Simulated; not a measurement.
**CdSn2O3: what a guessed cell relaxes into**

The task: take a trial cell of CdSn2O3 to zero force and stress.

Program: an electronic-structure code. Level of theory: DFT PBE, scalar-relativistic, plane waves, PAW. These are calculated values, not measurements.

**1. The starting structure**

Symmetry: P6_3/mcm, No. 193, hexagonal system. The conventional cell has a = 6.099 Å, b = 6.099 Å, c = 5.458 Å, α = 90.00°, β = 90.00°, γ = 120.00°. Around Cd (site symmetry -3m) lie 6 O at 2.45 Å and 2 Cd at 2.73 Å. Around Sn (site symmetry 32) lie 6 O at 2.45 Å and 2 Sn at 2.73 Å. Around O (site symmetry m2m) lie 4 Sn at 2.45 Å and 2 Cd at 2.45 Å.

As a file:

```xyz
12
Lattice="6.0989 0.0000 0.0000 -3.0495 5.2818 0.0000 0.0000 0.0000 5.4579" Properties=species:S:1:pos:R:3 pbc="T T T"
Cd    0.0000    0.0000    2.7289
Cd    0.0000    0.0000    0.0000
Sn    3.0495    1.7606    2.7289
Sn    0.0000    3.5212    2.7289
Sn    3.0495    1.7606    0.0000
Sn    0.0000    3.5212    0.0000
O    -1.0165    1.7606    4.0934
O     2.0330    3.5212    4.0934
O     2.0330    0.0000    4.0934
O     1.0165    1.7606    1.3645
O    -2.0330    3.5212    1.3645
O     4.0660    0.0000    1.3645
```

Recipe of the guess: ordered mixture on the cation sites of nickel arsenide (P6_3/mcm, No. 193). The dimensions are guesses.

**2. The guess as it stands, on a coarse mesh**

input.yaml

```yaml
crystal:
  lattice:
    - [6.09893348, 0.0, 0.0]
    - [-3.04946674, 5.28183133, 0.0]
    - [0.0, 0.0, 5.45789237]
  atoms:
    - { symbol: Cd, position: [0.0, 0.0, 0.5] }
    - { symbol: Cd, position: [0.0, 0.0, 0.0] }
    - { symbol: Sn, position: [0.66666667, 0.33333333, 0.5] }
    - { symbol: Sn, position: [0.33333333, 0.66666667, 0.5] }
    - { symbol: Sn, position: [0.66666667, 0.33333333, 0.0] }
    - { symbol: Sn, position: [0.33333333, 0.66666667, 0.0] }
    - { symbol: O, position: [0.0, 0.33333333, 0.75] }
    - { symbol: O, position: [0.66666667, 0.66666667, 0.75] }
    - { symbol: O, position: [0.33333333, 0.0, 0.75] }
    - { symbol: O, position: [0.33333333, 0.33333333, 0.25] }
    - { symbol: O, position: [0.0, 0.66666667, 0.25] }
    - { symbol: O, position: [0.66666667, 0.0, 0.25] }
basis:
  ecutwfc: 420
kpoints:
  mp_grid: { grid: [3, 3, 4] }
hamiltonian:
  xc: pbe
scf:
  occupations: { method: gaussian, width: 0.1 }
  lower_state_search: "off"
output:
  forces: true
  stress: true
  eigenvalues: true
```

Command:

```sh
> dft run input.yaml --threads 1 --pin off --max-ram 2560MiB --backend cpu --events-out ev --progress --plain --runs-dir out
```

Log (excerpt; [...] marks lines left out):

```text
Warning: RAYON_NUM_THREADS=1 ignored (pool sized by the plan → 1); use --threads N
[...]
Pseudopotentials: kind: paw
Pseudopotential: Cd, paw, valence charge 20, recommended cutoff 420 eV (normal), Cd.paw
Pseudopotential: Sn, paw, valence charge 14, recommended cutoff 420 eV (normal), Sn.paw
Pseudopotential: O, paw, valence charge 6, recommended cutoff 420 eV (normal), O.paw
Functional definition: PBE
[...]
Crystal: 12 atoms, lattice volume = 175.818 Å³
Basis set: ecut = 420 eV, 3433 PW (Γ), exchange–correlation on 90×90×80 points (8 copies of the dense FFT grid, shifted against one another)
Bands: 80, of which v1, the nominal top of the filled ones, is band 66 counted from 1 (65 counted from 0)
Symmetry: 24 space group operations
[...]
Entropy (-TS):   -0.016350 eV (-1.363 meV/atom)
Fermi energy:    12.790563 eV
[...]
--- Forces (eV/Å), atoms counted from 1 ---
  atom   1  Cd     0.00000000    -0.00000000     0.00000000
  atom   2  Cd     0.00000000     0.00000000     0.00000000
  atom   3  Sn    -0.00000000    -0.00000000    -0.00000000
  atom   4  Sn     0.00000000     0.00000000     0.00000000
  atom   5  Sn    -0.00000000    -0.00000000     0.00000000
  atom   6  Sn     0.00000000     0.00000000    -0.00000000
  atom   7  O      0.32716895    -0.56667324     0.00000000
  atom   8  O      0.32716895     0.56667324     0.00000000
[...]
--- Stress (GPa, compression-positive) ---
        6.829339      -0.000000       0.000000
        0.000000       6.829339      -0.000000
        0.000000      -0.000000      24.867155
  P = ⅓ Tr σ = 12.8419 GPa (128.419 kbar)
--- Band table (eV; the first three rows and the last of 9) ---
[...]
```

It took 14 s on 1 thread of Intel Xeon at 2.50GHz (Skylake/Cascade Lake), shared host; peak memory 0.51 GiB.

The probe gives pressure 12.8 GPa, largest force 0.65 eV/Å, gap on this mesh none (metal). A cheap, loose relaxation comes first.

[end of part 1 of 3]
